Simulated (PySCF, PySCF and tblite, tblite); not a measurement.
# C6H10O: conformers and averaged spectra, part 2 of 2

PySCF and tblite. Atoms count from 0. The steps go on from the part before.

## (5) Single-point energy, conformer 1: B3LYP/def2-TZVP in chloroform

Job settings and geometry (Å):

```
{"job": {"xc": "B3LYP", "basis": "def2-TZVP", "solvent": "chloroform", "kind": "sp"}, "charge": 0, "multiplicity": 1}
C      2.834070    -0.245896     0.362316
C      1.558259     0.156480    -0.342592
O      1.561101     1.022995    -1.196548
C      0.341910    -0.567910     0.070606
C     -0.889902    -0.390426    -0.459756
C     -2.051177    -1.184272     0.048768
C     -1.191940     0.589489    -1.552488
H      3.664580     0.374060     0.003079
H      2.727026    -0.132442     1.452827
H      3.055131    -1.308590     0.170469
H      0.460950    -1.308746     0.867998
H     -2.502691    -1.769795    -0.770242
H     -1.771688    -1.870411     0.859751
H     -2.843393    -0.508820     0.414728
H     -0.473306     0.504472    -2.378730
H     -2.216566     0.460773    -1.929794
H     -1.079703     1.621614    -1.184220
```

Standard output:

```text
coarse grid: 13808 points
cycle   1  E = -309.8483247382  dE =  7.087e-01  |g| = 9.042e-01  |ddm| = 3.042e+00
cycle   2  E = -309.4049937963  dE =  4.433e-01  |g| = 1.745e+00  |ddm| = 5.859e+00
cycle   3  E = -309.9967157932  dE = -5.917e-01  |g| = 2.566e-01  |ddm| = 5.238e+00
cycle   4  E = -310.0111613075  dE = -1.445e-02  |g| = 6.052e-02  |ddm| = 2.112e-01
cycle   5  E = -310.0120098630  dE = -8.486e-04  |g| = 8.499e-03  |ddm| = 4.641e-02
cycle   6  E = -310.0120219253  dE = -1.206e-05  |g| = 3.960e-03  |ddm| = 7.706e-03
cycle   7  E = -310.0120254816  dE = -3.556e-06  |g| = 7.395e-04  |ddm| = 5.694e-03
final grid: 132176 points
cycle   8  E = -310.0038471717  dE = -7.232e-05  |g| = 6.917e-03  |ddm| = 1.150e-01
cycle   9  E = -310.0038358354  dE =  1.134e-05  |g| = 1.017e-02  |ddm| = 1.183e-02
cycle  10  E = -310.0038571051  dE = -2.127e-05  |g| = 2.530e-03  |ddm| = 8.328e-03
cycle  11  E = -310.0038582417  dE = -1.137e-06  |g| = 1.940e-04  |ddm| = 2.873e-03
cycle  12  E = -310.0038582486  dE = -6.895e-09  |g| = 8.469e-05  |ddm| = 2.716e-04
cycle  13  E = -310.0038582501  dE = -1.460e-09  |g| = 3.641e-05  |ddm| = 9.808e-05
cycle  14  E = -310.0038582504  dE = -3.164e-10  |g| = 1.003e-05  |ddm| = 2.859e-05
converged SCF energy = -310.0038582504
```

It took 20 s on 1 thread of Arm Neoverse V1, shared host; peak memory 1.1 GiB.

In short: HOMO -6.80 eV, LUMO -1.46 eV; dipole 3.63 D.

## (6) Couplings, conformer 1: B3LYP/pcSseg-1+pcJ-1

Changed since step 5:

```diff
@@ -1,2 +1,2 @@
-{"job": {"xc": "B3LYP", "basis": "def2-TZVP", "solvent": "chloroform", "kind": "sp"}, "charge": 0, "multiplicity": 1}
+{"job": {"xc": "B3LYP", "basis": {"default": "pcSseg-1", "H": "pcJ-1"}, "nuclei": ["H", "F", "P", "Si", "B"], "kind": "j"}, "charge": 0, "multiplicity": 1}
 C      2.834070    -0.245896     0.362316
```

Standard output:

```text
coarse grid: 13808 points
cycle   1  E = -309.6273201493  dE =  7.161e-01  |g| = 8.978e-01  |ddm| = 3.258e+00
cycle   2  E = -309.0796586218  dE =  5.477e-01  |g| = 1.851e+00  |ddm| = 3.393e+00
cycle   3  E = -309.7776549576  dE = -6.980e-01  |g| = 2.708e-01  |ddm| = 2.846e+00
cycle   4  E = -309.7943037508  dE = -1.665e-02  |g| = 6.991e-02  |ddm| = 2.915e-01
cycle   5  E = -309.7954552335  dE = -1.151e-03  |g| = 1.037e-02  |ddm| = 6.270e-02
cycle   6  E = -309.7954708322  dE = -1.560e-05  |g| = 5.932e-03  |ddm| = 1.025e-02
cycle   7  E = -309.7954786081  dE = -7.776e-06  |g| = 1.668e-03  |ddm| = 5.684e-03
final grid: 132176 points
cycle   8  E = -309.8628235867  dE = -3.781e-05  |g| = 8.435e-03  |ddm| = 3.264e-02
cycle   9  E = -309.8627863521  dE =  3.723e-05  |g| = 1.561e-02  |ddm| = 1.948e-02
cycle  10  E = -309.8628390717  dE = -5.272e-05  |g| = 2.443e-03  |ddm| = 1.467e-02
cycle  11  E = -309.8628402536  dE = -1.182e-06  |g| = 2.833e-04  |ddm| = 2.167e-03
cycle  12  E = -309.8628402585  dE = -4.920e-09  |g| = 2.598e-04  |ddm| = 4.531e-04
cycle  13  E = -309.8628402749  dE = -1.640e-08  |g| = 1.925e-05  |ddm| = 2.226e-04
cycle  14  E = -309.8628402750  dE = -8.936e-11  |g| = 6.819e-06  |ddm| = 3.311e-05
converged SCF energy = -309.8628402750

Indirect spin-spin couplings (Hz)
  i      j    bonds     total        FC       PSO       DSO        SD
  7 H    8 H    2    -12.807   -12.665     2.495    -2.637         -
  7 H    9 H    2    -13.478   -13.343     2.481    -2.616         -
  7 H   10 H    4      1.074     1.282     1.342    -1.549         -
  7 H   11 H    6     -0.184    -0.038     0.725    -0.871         -
  7 H   13 H    6     -0.235    -0.089     0.724    -0.870         -
  7 H   14 H    6     -0.175    -0.048     0.522    -0.650         -
  7 H   15 H    6     -0.180    -0.010     0.856    -1.026         -
  7 H   16 H    6     -0.208    -0.075     0.553    -0.685         -
  8 H    9 H    2    -19.898   -19.872     2.350    -2.376         -
  8 H   10 H    4      0.416     0.245    -0.907     1.078         -
  8 H   14 H    6     -0.218    -0.038     0.777    -0.958         -
  8 H   16 H    6      0.637     0.756     0.400    -0.519         -
  9 H   10 H    4      0.266     0.129    -0.738     0.874         -
  9 H   14 H    6      0.554     0.670     0.353    -0.469         -
  9 H   15 H    6     -0.265    -0.106     0.755    -0.914         -
 10 H   11 H    4     -2.757    -2.546     0.792    -1.003         -
 10 H   12 H    4     -0.180    -0.467    -1.729     2.016         -
 10 H   13 H    4     -2.708    -2.493     0.819    -1.034         -
 10 H   14 H    4     -2.835    -2.500     1.278    -1.614         -
 10 H   15 H    4      0.825     1.131     1.413    -1.719         -
 10 H   16 H    4     -3.835    -3.524     1.253    -1.564         -
 11 H   12 H    2    -13.241   -13.090     2.389    -2.540         -
 11 H   13 H    2    -22.684   -22.640     2.277    -2.321         -
 11 H   14 H    4     -2.549    -2.412     0.510    -0.647         -
 11 H   15 H    4     -0.258    -0.406    -0.974     1.122         -
 11 H   16 H    4     -2.350    -2.117     1.261    -1.493         -
 12 H   13 H    2    -13.233   -13.082     2.385    -2.536         -
 12 H   14 H    4      0.994     1.253     1.367    -1.626         -
 12 H   15 H    4      0.834     1.064     1.384    -1.614         -
 12 H   16 H    4     -0.192     0.062     1.294    -1.548         -
 13 H   14 H    4     -1.484    -1.244     1.362    -1.602         -
 13 H   15 H    4     -0.291    -0.384    -0.713     0.806         -
 13 H   16 H    4     -3.269    -3.195     0.073    -0.148         -
 14 H   15 H    2    -10.979   -10.856     2.332    -2.456         -
 14 H   16 H    2    -24.417   -24.461     1.890    -1.846         -
 15 H   16 H    2    -14.223   -14.133     2.290    -2.381         -
```

It took 31 s on 1 thread of Arm Neoverse V1, shared host; peak memory 0.99 GiB.

Key values: HOMO -6.69 eV, LUMO -1.44 eV; dipole 2.84 D.

## (7) Averages: properties at WP04/pcSseg-1 in chloroform

Job settings and geometry (Å):

```
{"job": {"study": "conf", "smiles": "CC(=O)C=C(C)C", "search": {"seed": 6093, "n_embed": 90, "ff_keep": 14, "window": 3.0, "nmax": 8, "temps": [220, 260, 298.15, 340, 380], "t_ref": 298.15, "order": 0.002, "geom": true}, "level": {"nmr": {"xc": "WP04", "basis": "pcSseg-1", "solvent": "chloroform"}, "sp": {"xc": "B3LYP", "basis": "def2-TZVP", "solvent": "chloroform"}, "j": {"xc": "B3LYP", "basis": {"default": "pcSseg-1", "H": "pcJ-1"}, "nuclei": ["H", "F", "P", "Si", "B"], "top": 4}}, "kind": "conf"}, "charge": 0, "multiplicity": 1}
C      2.834070    -0.245896     0.362316
C      1.558259     0.156480    -0.342592
O      1.561101     1.022995    -1.196548
C      0.341910    -0.567910     0.070606
C     -0.889902    -0.390426    -0.459756
C     -2.051177    -1.184272     0.048768
C     -1.191940     0.589489    -1.552488
H      3.664580     0.374060     0.003079
H      2.727026    -0.132442     1.452827
H      3.055131    -1.308590     0.170469
H      0.460950    -1.308746     0.867998
H     -2.502691    -1.769795    -0.770242
H     -1.771688    -1.870411     0.859751
H     -2.843393    -0.508820     0.414728
H     -0.473306     0.504472    -2.378730
H     -2.216566     0.460773    -1.929794
H     -1.079703     1.621614    -1.184220
```

Standard output:

```text
conformer  sym    E(xTB)   E(DFT)   G(298.15 K)  weight  dipole/D
    1     C1      0.000    0.000    0.000   1.0000    3.626

mean shielding (ppm) by class
class atoms           220 K      260 K   298.15 K      340 K      380 K
  0 C  0            138.627    138.627    138.627    138.627    138.627
  1 C  1            -30.329    -30.329    -30.329    -30.329    -30.329
  2 O  2           -268.161   -268.161   -268.161   -268.161   -268.161
  3 C  3             45.016     45.016     45.016     45.016     45.016
  4 C  4              0.235      0.235      0.235      0.235      0.235
  5 C  5            141.646    141.646    141.646    141.646    141.646
  6 C  6            146.808    146.808    146.808    146.808    146.808
  7 H  7,8,9         29.377     29.377     29.377     29.377     29.377
  8 H  10            25.562     25.562     25.562     25.562     25.562
  9 H  11,12,13      29.519     29.519     29.519     29.519     29.519
 10 H  14,15,16      29.347     29.347     29.347     29.347     29.347
```

Run time: 79 s. Hardware: 1 thread of Arm Neoverse V1, shared host. This counts the runs that the step sums up.

The search (ETKDG and KDG, MMFF94s, GFN2-xTB) embedded 90 structures, kept 2 distinct ones after the force field and 2 after xTB; 1 was carried on (window 3.0 kcal/mol at the search's own energies). Energies: B3LYP/def2-TZVP in chloroform with D3(BJ).

The conformers at 298 K:

```tsv
no.	group	mirror pair	ΔE xTB	ΔE DFT	ΔG	weight (%)	μ (D)	O2–C1–C3–C4 (°)	A, B, C (GHz)
1	C1	no	0.00	0.00	0.00	100.0	3.63	2	5.08, 1.67, 1.28
```

Energies in kcal/mol. ΔG holds xTB vibrations and rotation, symmetry numbers and mirror pairs.

Shifts against references run at the same level (17O H2O 324.9, 13C TMS 173.1, 1H TMS 31.55 ppm of shielding), by class of atoms, at 298 K:

```tsv
atoms	environment	average
C1	ketone carbonyl carbon	203.4
C4	β carbon of a C=C–C=O unit	172.9
C3	α carbon of a C=C–C=O unit	128.1
C0	methyl carbon α to a carbonyl	34.5
C5	allylic methyl carbon	31.5
C6	allylic methyl carbon	26.3
H10	hydrogen on an α carbon of a C=C–C=O unit	5.99
H14, H15, H16	hydrogen on an allylic methyl carbon	2.20
H7, H8, H9	hydrogen on a methyl carbon α to a carbonyl	2.17
H11, H12, H13	hydrogen on an allylic methyl carbon	2.03
O2	ketone oxygen	593.0
```

Couplings (Hz, B3LYP/pcSseg-1+pcJ-1; one pair named for each class), from conformers that hold 100 % of the weight:

```tsv
pair	bonds	average
H14–H15	2	-16.5
H11–H12	2	-16.4
H7–H8	2	-15.4
H10–H14	4	-1.9
H10–H11	4	-1.9
H11–H14	4	-0.9
H7–H10	4	0.6
```

Effective distances for nuclear Overhauser effects, ⟨r⁻⁶⟩^(−1/6) over all pairs of two classes (Å): H10···H11 2.69; H7···H10 2.81; H11···H14 3.11; H10···H14 3.97.

## (8) Results

The summary covers parts 1 to 2.

| quantity | value |
| --- | --- |
| conformers | 1; the first in weight is no. 1 (C1), 100 % at 298 K |
| root-mean-square dipole | 3.63 D |
| averaged 13C shifts (WP04/pcSseg-1 in chloroform) | 203.4, 172.9, 128.1, 34.5, 31.5, 26.3 ppm |
| averaged 1H shifts (WP04/pcSseg-1 in chloroform) | 5.99, 2.20, 2.17, 2.03 ppm |

The search found one conformer in the window, so the averages are its own values.
